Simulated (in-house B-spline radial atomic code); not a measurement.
# Po¹³⁺: Hartree-Fock with and without relativity

Aim: what relativity does to the energy, levels and radii of Po¹³⁺.

Program: in-house B-spline radial atomic code version 1. Level of theory: Hartree-Fock averaged over the configuration, non-relativistic (point nucleus) and Dirac-Coulomb (finite nucleus); spherical all-electron atom at the radial basis limit. These are calculated values, not measurements, unless marked.

### Step 1. What is computed

```
element       : polonium (Z = 84)
charge        : +13
electrons     : 71
configuration : [Xe] 4f14 5d3
nucleus       : point (non-relativistic run); Fermi, rms radius 5.563 fm (Dirac runs)
```

Outer shells as boxes (Hund's rule):

[Xe] 4f14 5d3
```
[Xe] core
4f [↑↓][↑↓][↑↓][↑↓][↑↓][↑↓][↑↓]
5d [↑ ][↑ ][↑ ][  ][  ]
```

The boxes draw the filling by Hund's rule, which heavy ions in jj coupling don't follow; these runs average over all states of the configuration.

### Step 2. Non-relativistic run

The run's settings:

```ini
Z = 84
electrons = 71.0
configuration = [Xe] 4f14 5d3
hamiltonian = nr
method = hf
spin_polarised = False
```

### Step 3. Dirac-Coulomb run

The run's settings:

```ini
Z = 84
electrons = 71.0
configuration = [Xe] 4f14 5d3
hamiltonian = dirac
method = hf
spin_polarised = False
nucleus = fermi
rms_radius = 5.5628
mass_number = 209
atomic_mass = 208.982430361
speed_of_light = 137.035999084
```

### Step 4. Dirac-Coulomb run in the lowest jj configuration, 1s2 2s2 2p6 3s2 3p6 3d10 4s2 4p6 4d10 4f14 5s2 5p6 5d-3

In configurations, a minus sign after the shell means j = l − 1/2 and a plus sign j = l + 1/2; the count of electrons follows.

Settings: those of step 3 with these lines changed.

```diff
@@ -2,3 +2,3 @@
 electrons = 71.0
-configuration = [Xe] 4f14 5d3
+configuration = 1s2 2s2 2p6 3s2 3p6 3d10 4s2 4p6 4d10 4f14 5s2 5p6 5d-3
 hamiltonian = dirac
```

Before running: How much does each shell's level and mean radius change with the Dirac Hamiltonian, and the total energy?

The runs gave:

Levels and radii; the Dirac values are averaged over j with the occupations as weights.

| shell | ε non-rel. (eV) | ε Dirac (eV) | <r> non-rel. (bohr) | <r> Dirac (bohr) | change of <r> (%) |
| --- | --- | --- | --- | --- | --- |
| 1s | -83942.4 | -93982.1 | 0.01801 | 0.01554 | -13.74 |
| 2s | -14591.0 | -17316.5 | 0.07563 | 0.06464 | -14.53 |
| 2p | -14055.9 | -14984.8 | 0.06393 | 0.05907 | -7.60 |
| 3s | -3766.96 | -4458.95 | 0.1895 | 0.1678 | -11.45 |
| 3p | -3510.63 | -3774.79 | 0.1804 | 0.1696 | -5.97 |
| 3d | -3038.30 | -3015.75 | 0.1573 | 0.1552 | -1.32 |
| 4s | -1078.36 | -1259.41 | 0.4104 | 0.3693 | -10.01 |
| 4p | -962.82 | -1028.45 | 0.4124 | 0.3920 | -4.95 |
| 4d | -750.03 | -742.52 | 0.4148 | 0.4123 | -0.60 |
| 5s | -377.74 | -420.05 | 0.8638 | 0.7889 | -8.67 |
| 5p | -330.85 | -344.47 | 0.9026 | 0.8667 | -3.98 |
| 4f | -459.79 | -437.72 | 0.4144 | 0.4226 | +1.97 |
| 5d | -257.67 | -255.02 | 0.9973 | 0.9996 | +0.23 |

What this shows: The Dirac run lies -1554.49 hartree (-7.5 %) from the non-relativistic one; the finite nucleus has a part in that. The first-order mass-velocity and Darwin terms of the non-relativistic run add up to -1254.11 hartree, 81 % of it. 2s shrinks most on the average over j, by -14.53 %, while 4f expands by 1.97 %, being screened better by the contracted inner s and p shells. Spin-orbit coupling splits the 5d level by 4.851 eV and the 2p level by 2460.12 eV. The lowest jj configuration lies 9.166 eV below the average over the whole configuration. Breit terms add 26.3 hartree and QED terms 18.3 hartree.

Run times: 3 timed runs behind this needed 0.13 to 2.2 s of wall time each, on one thread (processor not recorded).
